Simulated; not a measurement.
# Al3Pd: a trial structure relaxed, part 4 of 4

Aim: relax a trial structure of Al3Pd and see where it ends, then test the end with a random kick.

DFT PBE, scalar-relativistic, plane waves, PAW. Earlier steps stand in the parts before.

**11. Final relaxation (after the kick)**

The end of the coarse run is made exact in the group found at a tolerance of 0.06 Å and reduced to its primitive cell.

Contents of input.yaml:

```yaml
crystal:
  lattice:
    - [3.9374700015, 0.0, 0.0]
    - [0.0137569215, 4.0039292954, 0.0]
    - [0.0127986741, 0.168164776, 7.990690882]
  atoms:
    - { symbol: Al, position: [0.0, 0.0, 0.5] }
    - { symbol: Al, position: [0.0, 0.0, 0.0] }
    - { symbol: Al, position: [0.0043751464, 0.5348344376, 0.7489439985] }
    - { symbol: Al, position: [0.9956248536, 0.4651655624, 0.2510560015] }
    - { symbol: Al, position: [0.5, 0.5, 0.5] }
    - { symbol: Al, position: [0.5, 0.5, 0.0] }
    - { symbol: Pd, position: [0.4902546709, 0.9267966766, 0.2447905845] }
    - { symbol: Pd, position: [0.5097453291, 0.0732033234, 0.7552094155] }
basis:
  ecutwfc: 420
kpoints:
  mp_grid: { grid: [10, 10, 6] }
hamiltonian:
  xc: pbe
scf:
  occupations: { method: gaussian, width: 0.1 }
output:
  forces: true
  stress: true
  eigenvalues: true
relax:
  adjacent_minimum: "off"
  f_tol: 0.01
  max_steps: 80
  cell: { stress_tol: 0.05 }
```

Launch:

```console
> dft run input.yaml --threads 1 --pin off --max-ram 2560MiB --backend cpu --events-out ev --progress --plain --runs-dir out
```

Output:

```text
Warning: RAYON_NUM_THREADS=1 ignored (pool sized by the plan → 1); use --threads N
Engine: dft, x86_64-unknown-linux-gnu
Pseudopotentials: kind: paw
Pseudopotential: Al, paw, valence charge 3, recommended cutoff 420 eV (normal), Al.paw
Pseudopotential: Pd, paw, valence charge 18, recommended cutoff 420 eV (normal), Pd.paw
Functional definition: PBE
  parameter kappa = 0.804
  parameter beta = 0.06672455060314922
  exchange = pbe_x(kappa = kappa, mu = beta*pi^2/3)
  correlation = pbe_c(beta = beta)
Crystal: 8 atoms, lattice volume = 125.976 Å³
Basis set: ecut = 420 eV, 2473 PW (Γ), exchange–correlation on 54×54×108 points (8 copies of the dense FFT grid, shifted against one another)
Bands: 35, of which v1, the nominal top of the filled ones, is band 27 counted from 1 (26 counted from 0)
Symmetry: 2 space group operations
Space group: P-1 (ITA 2), of the structure as read, at distance tolerance 5.0e-5 Å
k-points: 304 of 600
Non-local potential: Al, projectors of the file, l = 0: 2, l = 1: 2, l = 2: 1
Non-local potential: Pd, projectors of the file, l = 0: 2, l = 1: 2, l = 2: 2, l = 3: 1
PAW form: soft (Blöchl's): semilocal exchange-correlation on the pseudo side does not see the compensation charge
PAW one-centre angular grid: Al, 110 points (default); XC on 64 Gauss nodes
PAW one-centre angular grid: Pd, 590 points (default); XC on 64 Gauss nodes
Initial density: superposition of atomic densities (neutral atoms: chi_scale 0, normalization atom), corrected by the library's trained network
Initial wavefunctions: pseudopotential atomic-orbital guess
Functional: x = pbe(κ = 0.804, μ = 0.2195149727645171), c = pbe(β = 0.06672455060314922)
SCF iter   1: F=—  HF=-17173.494483 eV  |F-HF|=—  |Δ(HF+E_count)|=         —  Δρ=4.05e-3  dr2=4.51e-2  ethr=1.77e-3  ⟨swp⟩=7.5  Hψ=50823  notcnv=0
preconditioner: auto → Kerker (q_TF=auto, 2.369 Å⁻¹)  [metal: Δε(μ)=0.010 eV  Ē_g=6.672 eV  σ=0.100 eV  W_gap=0.06  n_scr=34 (ndim 8)  ℏωp=20.4 eV  f_vac=0.000  D(μ)=3.22/eV (n_scr^D=16)]
SCF iter   2: F=—  HF=-17173.489697 eV  |F-HF|=—  |Δ(HF+E_count)|=   4.79e-3  Δρ=2.02e-3  dr2=1.33e-2  ethr=8.35e-5  ⟨swp⟩=1.0  Hψ=13072  notcnv=0  defer=1
SCF iter   3: F=—  HF=-17173.486944 eV  |F-HF|=—  |Δ(HF+E_count)|=   2.75e-3  Δρ=4.25e-4  dr2=7.27e-4  ethr=2.46e-5  ⟨swp⟩=2.5  Hψ=14051  notcnv=0  defer=1
SCF iter   4: F=—  HF=-17173.486744 eV  |F-HF|=—  |Δ(HF+E_count)|=   2.00e-4  Δρ=1.10e-4  dr2=1.53e-5  ethr=1.35e-6  ⟨swp⟩=2.0  Hψ=15466  notcnv=0  defer=1
SCF iter   5: F=—  HF=-17173.486751 eV  |F-HF|=—  |Δ(HF+E_count)|=   6.63e-6  Δρ=2.51e-5  dr2=6.22e-7  ethr=2.83e-8  ⟨swp⟩=2.0  Hψ=15662  notcnv=0  defer=1
SCF iter   6: F=-17173.486751 eV  HF=-17173.486751 eV  |F-HF|=3.05e-8  |Δ(HF+E_count)|=   3.88e-8  Δρ=6.00e-6  dr2=5.22e-8  ethr=1.85e-10  ⟨swp⟩=8.7  Hψ=44962  notcnv=0
SCF 1 converged in 6 iterations: F = -17173.486751 eV  dr2 = 5.22e-8
relax step   1: F+E_penalty+E_count = -17173.48675068 eV  Δ(F+E_penalty+E_count) = +0.000e0 eV  max|allowed force component| = 6.470e-2 eV/Å  Δτ_max = 0.0000 Å  P = -0.079 GPa  Ω = 125.976 Å³  (6 SCF iters, dr2 threshold 1.00e-7 eV, accepted)
Crystal: 8 atoms, lattice volume = 126.048 Å³
Initial density: handed on by an earlier stage of this run
Initial wavefunctions: those handed on with the density
iter 1 solved again at ethr=8.27e-6 eV; its pass at ethr=3.10e-3 eV (dr2=4.47e-3 eV) is discarded
SCF iter   1: F=—  HF=-17173.495733 eV  |F-HF|=—  |Δ(HF+E_count)|=         —  Δρ=1.99e-3  dr2=4.39e-3  ethr=8.27e-6  ⟨swp⟩=2.0  Hψ=59900  notcnv=0
preconditioner: auto → Kerker (q_TF=auto, 2.369 Å⁻¹)  [metal: Δε(μ)=0.009 eV  Ē_g=6.708 eV  σ=0.100 eV  W_gap=0.05  n_scr=34 (ndim 8)  ℏωp=20.4 eV  f_vac=0.000  D(μ)=3.03/eV (n_scr^D=16)]
SCF iter   2: F=—  HF=-17173.494745 eV  |F-HF|=—  |Δ(HF+E_count)|=   9.88e-4  Δρ=1.13e-3  dr2=1.40e-3  ethr=8.12e-6  ⟨swp⟩=1.0  Hψ=10640  notcnv=0
SCF iter   3: F=—  HF=-17173.494347 eV  |F-HF|=—  |Δ(HF+E_count)|=   3.98e-4  Δρ=1.38e-4  dr2=3.90e-5  ethr=2.59e-6  ⟨swp⟩=2.3  Hψ=15739  notcnv=0
SCF iter   4: F=—  HF=-17173.494338 eV  |F-HF|=—  |Δ(HF+E_count)|=   9.04e-6  Δρ=6.22e-5  dr2=5.78e-6  ethr=7.22e-8  ⟨swp⟩=2.2  Hψ=16866  notcnv=0
iter 5 did not close the SCF: its close was put off for the readings that it lacked (scf_convergence_deferred on its scf_iter line)
SCF iter   5: F=-17173.494337 eV  HF=-17173.494337 eV  |F-HF|=2.87e-7  |Δ(HF+E_count)|=   1.13e-6  Δρ=1.54e-5  dr2=4.17e-7  ethr=1.07e-8  ⟨swp⟩=3.0  Hψ=20723  notcnv=0
SCF iter   6: F=-17173.494337 eV  HF=-17173.494337 eV  |F-HF|=4.66e-8  |Δ(HF+E_count)|=   7.63e-8  Δρ=5.70e-6  dr2=6.09e-8  ethr=7.73e-10  ⟨swp⟩=2.4  Hψ=33484  notcnv=0
SCF 2 converged in 6 iterations: F = -17173.494337 eV  dr2 = 6.09e-8
relax step   2: F+E_penalty+E_count = -17173.49433670 eV  Δ(F+E_penalty+E_count) = -7.586e-3 eV  max|allowed force component| = 3.119e-2 eV/Å  Δτ_max = 0.0161 Å  P = -0.038 GPa  Ω = 126.048 Å³  energy of the carried Pulay correction = -3.103e-5 eV  (6 SCF iters, dr2 threshold 8.00e-7 eV, accepted)
Crystal: 8 atoms, lattice volume = 126.388 Å³
Basis set: ecut = 420 eV, 2487 PW (Γ), exchange–correlation on 54×54×108 points (8 copies of the dense FFT grid, shifted against one another)
iter 1 solved again at ethr=1.80e-4 eV; its pass at ethr=3.10e-3 eV (dr2=9.71e-2 eV) is discarded
SCF iter   1: F=—  HF=-17173.534329 eV  |F-HF|=—  |Δ(HF+E_count)|=         —  Δρ=8.37e-3  dr2=9.74e-2  ethr=1.80e-4  ⟨swp⟩=1.0  Hψ=64224  notcnv=0
preconditioner: auto → Kerker (q_TF=auto, 2.368 Å⁻¹)  [metal: Δε(μ)=0.005 eV  Ē_g=6.712 eV  σ=0.100 eV  W_gap=0.03  n_scr=34 (ndim 8)  ℏωp=20.4 eV  f_vac=0.000  D(μ)=2.71/eV (n_scr^D=16)]
SCF iter   2: F=—  HF=-17173.515870 eV  |F-HF|=—  |Δ(HF+E_count)|=   1.85e-2  Δρ=4.69e-3  dr2=2.96e-2  ethr=1.80e-4  ⟨swp⟩=1.0  Hψ=10640  notcnv=0
SCF iter   3: F=—  HF=-17173.508829 eV  |F-HF|=—  |Δ(HF+E_count)|=   7.04e-3  Δρ=5.81e-4  dr2=3.52e-4  ethr=5.48e-5  ⟨swp⟩=2.2  Hψ=15113  notcnv=0
SCF iter   4: F=—  HF=-17173.508840 eV  |F-HF|=—  |Δ(HF+E_count)|=   1.15e-5  Δρ=1.99e-4  dr2=4.61e-5  ethr=6.52e-7  ⟨swp⟩=2.1  Hψ=17627  notcnv=0
SCF iter   5: F=—  HF=-17173.508833 eV  |F-HF|=—  |Δ(HF+E_count)|=   7.06e-6  Δρ=5.86e-5  dr2=4.10e-6  ethr=8.53e-8  ⟨swp⟩=3.0  Hψ=20564  notcnv=0
SCF iter   6: F=-17173.508832 eV  HF=-17173.508832 eV  |F-HF|=5.70e-7  |Δ(HF+E_count)|=   8.21e-7  Δρ=2.26e-5  dr2=7.66e-7  ethr=1.48e-9  ⟨swp⟩=6.3  Hψ=44825  notcnv=0
SCF 3 converged in 6 iterations: F = -17173.508832 eV  dr2 = 7.66e-7
relax step   3: F+E_penalty+E_count = -17173.50883167 eV  Δ(F+E_penalty+E_count) = -1.449e-2 eV  max|allowed force component| = 1.504e-1 eV/Å  Δτ_max = 0.0637 Å  P = +0.281 GPa  Ω = 126.388 Å³  energy of the carried Pulay correction = -1.771e-4 eV  (6 SCF iters, dr2 threshold 8.00e-7 eV, accepted)
[... 11 lines left out ...]
relax step   4: F+E_penalty+E_count = -17173.51189508 eV  Δ(F+E_penalty+E_count) = -3.063e-3 eV  max|allowed force component| = 6.660e-2 eV/Å  Δτ_max = 0.0377 Å  P = -0.533 GPa  Ω = 127.563 Å³  energy of the carried Pulay correction = -6.790e-4 eV  (6 SCF iters, dr2 threshold 8.00e-7 eV, accepted)
[... 12 lines left out ...]
relax step   5: F+E_penalty+E_count = -17173.51882821 eV  Δ(F+E_penalty+E_count) = -6.933e-3 eV  max|allowed force component| = 2.550e-2 eV/Å  Δτ_max = 0.0215 Å  P = -0.175 GPa  Ω = 126.893 Å³  energy of the carried Pulay correction = -3.935e-4 eV  (6 SCF iters, dr2 threshold 8.00e-7 eV, accepted)
[... 11 lines left out ...]
relax step   6: F+E_penalty+E_count = -17173.52143612 eV  Δ(F+E_penalty+E_count) = -2.608e-3 eV  max|allowed force component| = 3.072e-2 eV/Å  Δτ_max = 0.0307 Å  P = +0.305 GPa  Ω = 126.325 Å³  energy of the carried Pulay correction = -1.499e-4 eV  (6 SCF iters, dr2 threshold 5.40e-7 eV, accepted)
[... 11 lines left out ...]
relax step   7: F+E_penalty+E_count = -17173.52341273 eV  Δ(F+E_penalty+E_count) = -1.977e-3 eV  max|allowed force component| = 9.273e-4 eV/Å  Δτ_max = 0.0288 Å  P = -0.007 GPa  Ω = 126.510 Å³  energy of the carried Pulay correction = -2.296e-4 eV  (6 SCF iters, dr2 threshold 5.57e-7 eV, accepted)
[... 11 lines left out ...]
relax step   8: F+E_penalty+E_count = -17173.52348482 eV  Δ(F+E_penalty+E_count) = -7.210e-5 eV  max|allowed force component| = 6.318e-3 eV/Å  Δτ_max = 0.0027 Å  P = +0.001 GPa  Ω = 126.510 Å³  energy of the carried Pulay correction = -2.293e-4 eV  (6 SCF iters, dr2 threshold 1.52e-8 eV, accepted)
[... 11 lines left out ...]
relax step   9: F+E_penalty+E_count = -17173.52353891 eV  Δ(F+E_penalty+E_count) = -5.409e-5 eV  max|allowed force component| = 6.538e-4 eV/Å  Δτ_max = 0.0038 Å  P = -0.001 GPa  Ω = 126.499 Å³  energy of the carried Pulay correction = -2.248e-4 eV  (6 SCF iters, dr2 threshold 9.87e-9 eV, accepted)
Initial wavefunctions: pseudopotential atomic-orbital guess (no wavefunctions were taken with the density)
iter 1 solved again at ethr=2.83e-7 eV; its pass at ethr=3.10e-3 eV (dr2=1.53e-4 eV) is discarded
SCF iter   1: F=—  HF=-17173.524457 eV  |F-HF|=—  |Δ(HF+E_count)|=         —  Δρ=1.49e-4  dr2=1.28e-6  ethr=2.83e-7  ⟨swp⟩=2.9  Hψ=75038  notcnv=0
preconditioner: auto → Kerker (q_TF=auto, 2.367 Å⁻¹)  [metal: Δε(μ)=0.002 eV  Ē_g=6.722 eV  σ=0.100 eV  W_gap=0.01  n_scr=34 (ndim 8)  ℏωp=20.4 eV  f_vac=0.000  D(μ)=2.57/eV (n_scr^D=16)]
SCF iter   2: F=—  HF=-17173.524530 eV  |F-HF|=—  |Δ(HF+E_count)|=   7.27e-5  Δρ=7.52e-5  dr2=3.11e-7  ethr=2.37e-9  ⟨swp⟩=2.0  Hψ=16572  notcnv=0
SCF iter   3: F=—  HF=-17173.524544 eV  |F-HF|=—  |Δ(HF+E_count)|=   1.44e-5  Δρ=5.23e-6  dr2=3.09e-9  ethr=5.77e-10  ⟨swp⟩=2.4  Hψ=17232  notcnv=0
SCF iter   4: F=—  HF=-17173.524544 eV  |F-HF|=—  |Δ(HF+E_count)|=   5.95e-8  Δρ=8.62e-7  dr2=3.85e-10  ethr=5.73e-12  ⟨swp⟩=2.1  Hψ=17897  notcnv=0
iter 5 did not close the SCF: its close was put off for the readings that it lacked (scf_convergence_deferred on its scf_iter line)
SCF iter   5: F=-17173.524544 eV  HF=-17173.524544 eV  |F-HF|=2.55e-11  |Δ(HF+E_count)|=  5.89e-10  Δρ=1.65e-7  dr2=3.62e-11  ethr=1.00e-12  ⟨swp⟩=2.4  Hψ=16889  notcnv=0
SCF iter   6: F=-17173.524544 eV  HF=-17173.524544 eV  |F-HF|=3.64e-12  |Δ(HF+E_count)|=  3.64e-12  Δρ=4.63e-8  dr2=4.25e-12  ethr=1.00e-12  ⟨swp⟩=2.6  Hψ=32306  notcnv=0
SCF 10 converged in 6 iterations: F = -17173.524544 eV  dr2 = 4.25e-12
relax step  10: F+E_penalty+E_count = -17173.52454433 eV  Δ(F+E_penalty+E_count) = -1.005e-3 eV  max|allowed force component| = 5.473e-4 eV/Å  Δτ_max = 0.0000 Å  P = +0.010 GPa  Ω = 126.499 Å³  stress off target by 4.96e-2 GPa  SCF on the basis re-selected at this cell (its energy is not comparable with the rows above)  (6 SCF iters)
basis re-selected at this cell: Δ(F+E_penalty+E_count) = -1.005e-3 eV, ΔP = +0.011 GPa vs the last step (what re-selecting the basis moved, of the pressure what is left beyond the Pulay correction that the steps carried, after the strain that the cell walked since its last selection, with what the two solves' SCF thresholds leave and, on support functions, any second-order correction that the steps lacked; it is no measure of the basis error at this ecutwfc). This SCF's stress stands 4.96e-2 GPa from its target on what of the cell is left free (relax.cell.stress_tol is 5.00e-2 GPa) and its largest allowed force component is 5.47e-4 eV/Å (relax.f_tol is 1.00e-2 eV/Å): within both
SCF converged after 6 iterations
Free energy (F): -17173.524544 eV
Harris-Foulkes:  -17173.524544 eV  (|F-HF|=3.64e-12)
Internal energy: -17173.511676 eV  (E = F + TS)
E sigma→0 (E₀):  -17173.518110 eV
Entropy (-TS):   -0.012868 eV (-1.608 meV/atom)
Fermi energy:    11.228289 eV
--- Per-component energies (eV) ---
  E_band       = -509.002751
  E_kinetic    = 1168.256671
  E_local      = -6284.564051  (includes V_loc(G=0)·N_el)
  E_nonlocal   = 492.765262
  E_hartree    = 2698.043195
  E_xc         = -578.279012
  E_vxc        = -600.466871  (∫ρ·V_xc dr)
  E_paw        = -10304.387651  (= ΣΔE_a)
  E_vpaw       = -681.080649  (= ΣTr[D̂ρ^β])
  E_aug_tail   = 0.000392  (compensation charges beyond the density's cutoff)
  E_ewald      = -4365.346484
  E_smearing   = -0.012868  (= −TS)
  E_closure    = 0.000000  (closes the sum)
  Σ components = -17173.524544   (vs F -17173.524544, Δ=0.00e0)
--- Forces (eV/Å), atoms counted from 1 ---
  atom   1  Al     0.00000000     0.00000000     0.00000000
  atom   2  Al     0.00000000     0.00000000     0.00000000
  atom   3  Al     0.00025965     0.00046871    -0.00035548
  atom   4  Al    -0.00025965    -0.00046871     0.00035548
  atom   5  Al     0.00000000     0.00000000     0.00000000
  atom   6  Al     0.00000000     0.00000000     0.00000000
  atom   7  Pd    -0.00054727     0.00030573    -0.00014227
  atom   8  Pd     0.00054727    -0.00030573     0.00014227
  max |Σ_I F_I| component: 0.00e0 eV/Å
--- Stress (GPa, compression-positive) ---
       -0.001351      -0.007816      -0.004795
       -0.007816       0.018851       0.031654
       -0.004795       0.031654       0.013713
  P = ⅓ Tr σ = 0.0104 GPa (0.104 kbar)
--- Band table (eV; the first three rows and the last of 304) ---
  k-point 0: bands = ["-74.0217", "-74.0216", "-39.7966", "-39.7942", "-39.7484", "-39.7482", "-39.7216", "-39.7207", "0.3670", "2.4386", "2.9892", "6.2265", "6.2967", "6.5799", "6.7496", "6.8148", "7.3888", "7.5099", "7.5804", "7.5873", "7.7510", "8.8340", "9.3278", "9.3945", "10.8896", "11.3978", "11.6245", "12.0755", "12.4334", "12.5055", "12.7048", "13.0582", "13.5392", "14.7287", "15.6566"]
  k-point 1: bands = ["-74.0217", "-74.0216", "-39.7965", "-39.7942", "-39.7484", "-39.7482", "-39.7216", "-39.7207", "0.4305", "1.9858", "3.5357", "6.1397", "6.3059", "6.5590", "6.7719", "6.8401", "7.3169", "7.4710", "7.5561", "7.5886", "7.7675", "8.6457", "9.2969", "9.4571", "10.6284", "11.5168", "11.5868", "11.9589", "12.4567", "12.9574", "13.1071", "13.1372", "13.4743", "14.8706", "15.8305"]
  k-point 2: bands = ["-74.0217", "-74.0216", "-39.7964", "-39.7944", "-39.7484", "-39.7482", "-39.7215", "-39.7208", "0.6142", "1.4508", "4.3400", "5.8117", "6.3320", "6.5077", "6.8243", "6.9052", "7.1608", "7.3516", "7.5453", "7.5889", "7.7300", "8.3562", "9.3371", "9.7972", "10.1933", "10.8640", "11.8501", "12.3292", "12.5204", "13.0597", "13.2714", "14.0035", "14.0447", "15.0503", "15.8573"]
  k-point 303: bands = ["-74.0216", "-74.0215", "-39.7968", "-39.7947", "-39.7512", "-39.7510", "-39.7224", "-39.7219", "4.0006", "4.3737", "4.9270", "4.9492", "5.1682", "5.5047", "6.0241", "6.3990", "6.9313", "7.1948", "7.1963", "7.3131", "8.0373", "8.0457", "8.0781", "8.1290", "8.3550", "8.4959", "10.0712", "10.8075", "11.1378", "11.9586", "12.2120", "12.2279", "12.6736", "12.9282", "17.3225"]
--- Relaxed structure (9 steps of the walk, 9 accepted, 1 SCFs on fresh bases) ---
  F+E_penalty+E_count = -17173.52454433 eV   max|allowed force component| = 5.473e-4 eV/Å   (the final SCF, on the basis selected at the relaxed cell)
  cell:  # Å, volume = 126.4994 Å³
    - [3.9142854833452674, -0.005928665845093521, -0.002870307368831538]
    - [0.007647184423422218, 4.03452083434734, 0.15235384043208036]
    - [0.006645112862129949, 0.4735056624643703, 8.02806695905826]
  atoms:
    - { symbol: Al, position: [0.0, -1.3877787807814457e-17, 0.5000000000000001] }
    - { symbol: Al, position: [0.0, 0.0, 0.0] }
    - { symbol: Al, position: [-5.919340689895802e-5, 0.5367004730165233, 0.7513298535685585] }
    - { symbol: Al, position: [1.000059193406899, 0.4632995269834767, 0.24867014643144186] }
    - { symbol: Al, position: [0.5, 0.5000000000000002, 0.5000000000000001] }
    - { symbol: Al, position: [0.5, 0.49999999999999994, -1.734723475976807e-18] }
    - { symbol: Pd, position: [0.5000152519749557, 0.9265971148017152, 0.23232832767549186] }
    - { symbol: Pd, position: [0.49998474802504467, 0.0734028851982849, 0.7676716723245085] }
```

Run time: 23 min. Hardware: 1 thread of Intel Xeon at 2.50GHz (Skylake/Cascade Lake), shared host; peak memory 1.1 GiB.

The steps of the relaxation:

```csv
step,E - E(step 1) (eV/cell),largest force component (eV/Å),pressure (GPa),volume (Å³)
1,0.0000,0.0647,-0.08,125.98
2,-0.0076,0.0312,-0.04,126.05
3,-0.0221,0.1504,0.28,126.39
4,-0.0251,0.0666,-0.53,127.56
5,-0.0321,0.0255,-0.18,126.89
6,-0.0347,0.0307,0.31,126.32
7,-0.0367,0.0009,-0.01,126.51
8,-0.0367,0.0063,0.00,126.51
9,-0.0368,0.0007,0.00,126.50
10,-0.0378,0.0005,0.01,126.50
```

Step 1 is the start. Step 10 repeats the geometry before it on a plane-wave basis chosen anew for that cell, so its energy need not be comparable with the rows above.

|  | before | after | change |
| --- | --- | --- | --- |
| a (Å) | 3.937 | 3.914 | -0.6 % |
| b (Å) | 4.004 | 4.037 | +0.8 % |
| c (Å) | 7.992 | 8.042 | +0.6 % |
| α (°) | 88.79 | 84.46 | -4.9 % |
| β (°) | 89.91 | 90.00 | +0.1 % |
| γ (°) | 89.80 | 89.98 | +0.2 % |
| volume (Å³/atom) | 15.75 | 15.81 | +0.4 % |
| shortest distance (Å) | 2.625 | 2.618 | -0.3 % |
| space group (0.01 Å) | P-1 | P2/m | changed |

Forces and stress were held to the start's 2 operations: a distortion of lower symmetry was not tested.

**12. Variant: ecutrho_ratio 12, mixing.algorithm anderson, mixing.beta 0.9, mixing.ndim 16, lower_state_search light**

Contents of input.yaml:

```yaml
crystal:
  lattice:
    - [3.9142854833, -0.0059286658, -0.0028703074]
    - [0.0076471844, 4.0345208343, 0.1523538404]
    - [0.0066451129, 0.4735056625, 8.0280669591]
  atoms:
    - { symbol: Al, position: [0.0, 0.0, 0.5] }
    - { symbol: Al, position: [0.0, 0.0, 0.0] }
    - { symbol: Al, position: [-5.91934e-05, 0.536700473, 0.7513298536] }
    - { symbol: Al, position: [1.0000591934, 0.463299527, 0.2486701464] }
    - { symbol: Al, position: [0.5, 0.5, 0.5] }
    - { symbol: Al, position: [0.5, 0.5, 0.0] }
    - { symbol: Pd, position: [0.500015252, 0.9265971148, 0.2323283277] }
    - { symbol: Pd, position: [0.499984748, 0.0734028852, 0.7676716723] }
basis:
  ecutwfc: 420
  ecutrho_ratio: 12
kpoints:
  mp_grid: { grid: [10, 10, 6] }
hamiltonian:
  xc: pbe
scf:
  occupations: { method: gaussian, width: 0.1 }
  mixing: { algorithm: anderson, beta: 0.9, ndim: 16 }
  lower_state_search: light
output:
  forces: true
  eigenvalues: true
  stress: true
```

Launch:

```console
> dft run input.yaml --threads 1 --pin off --max-ram 2560MiB --backend cpu --events-out ev --progress --plain --runs-dir out
```

Output, cut to the lines that bear on the results:

```text
Warning: RAYON_NUM_THREADS=1 ignored (pool sized by the plan → 1); use --threads N
[...]
[... 4 set-up lines as earlier in the session ...]
[...]
Crystal: 8 atoms, lattice volume = 126.499 Å³
[...]
  atom   5  Al     0.00000000     0.00000000     0.00000000
  atom   6  Al     0.00000000     0.00000000     0.00000000
  atom   7  Pd    -0.00054702     0.00031149    -0.00012904
  atom   8  Pd     0.00054702    -0.00031149     0.00012904
[...]
--- Stress (GPa, compression-positive) ---
       -0.001286      -0.007816      -0.004794
       -0.007816       0.018892       0.031619
       -0.004794       0.031619       0.013770
  P = ⅓ Tr σ = 0.0105 GPa (0.105 kbar)
--- Band table (eV; the first three rows and the last of 304) ---
[...]
```

Run time: 2.1 min. Hardware: 1 thread of Intel Xeon at 2.50GHz (Skylake/Cascade Lake), shared host; peak memory 1.2 GiB.

```
    run     ending  energy change  pressure (GPa)  gap (eV)  force (eV/Å)  cycles     time
step 11  converged              0             0.0      0.00          0.00       -   23 min
variant  converged   0.0 meV/atom             0.0      0.00          0.00       7  2.1 min
```


**13. Outcome**

The summary covers parts 1 to 4. Changes of volume or cell count from the first structure of part 1.

| quantity | value |
| --- | --- |
| symmetry at the first end (tolerance 0.05 Å) | space group Pm-3m (No. 221) |
| conventional cell | a = 3.962 Å, b = 3.962 Å, c = 3.962 Å, α = 90.00°, β = 90.00°, γ = 90.00° |
| volume | 15.54 Å³/atom |
| energy over the elements | -0.34 eV/atom |
| gap on the mesh | none (metal) |
| after the kick | space group P2/m (No. 10), 15.81 Å³/atom, gap on the mesh none (metal) |
| energy gained by the kick | 11 meV/atom |

In words: The space group Pm-3m (No. 221) is kept, and the volume per atom grows by 2.0 % from the first guess. A negative formation energy is needed for stability but isn't enough; other structures and compounds were not set against it here. The kick led to a structure 11 meV/atom lower, so the first end was a saddle point or a shallow minimum held by symmetry. Other magnetic orders were not searched.
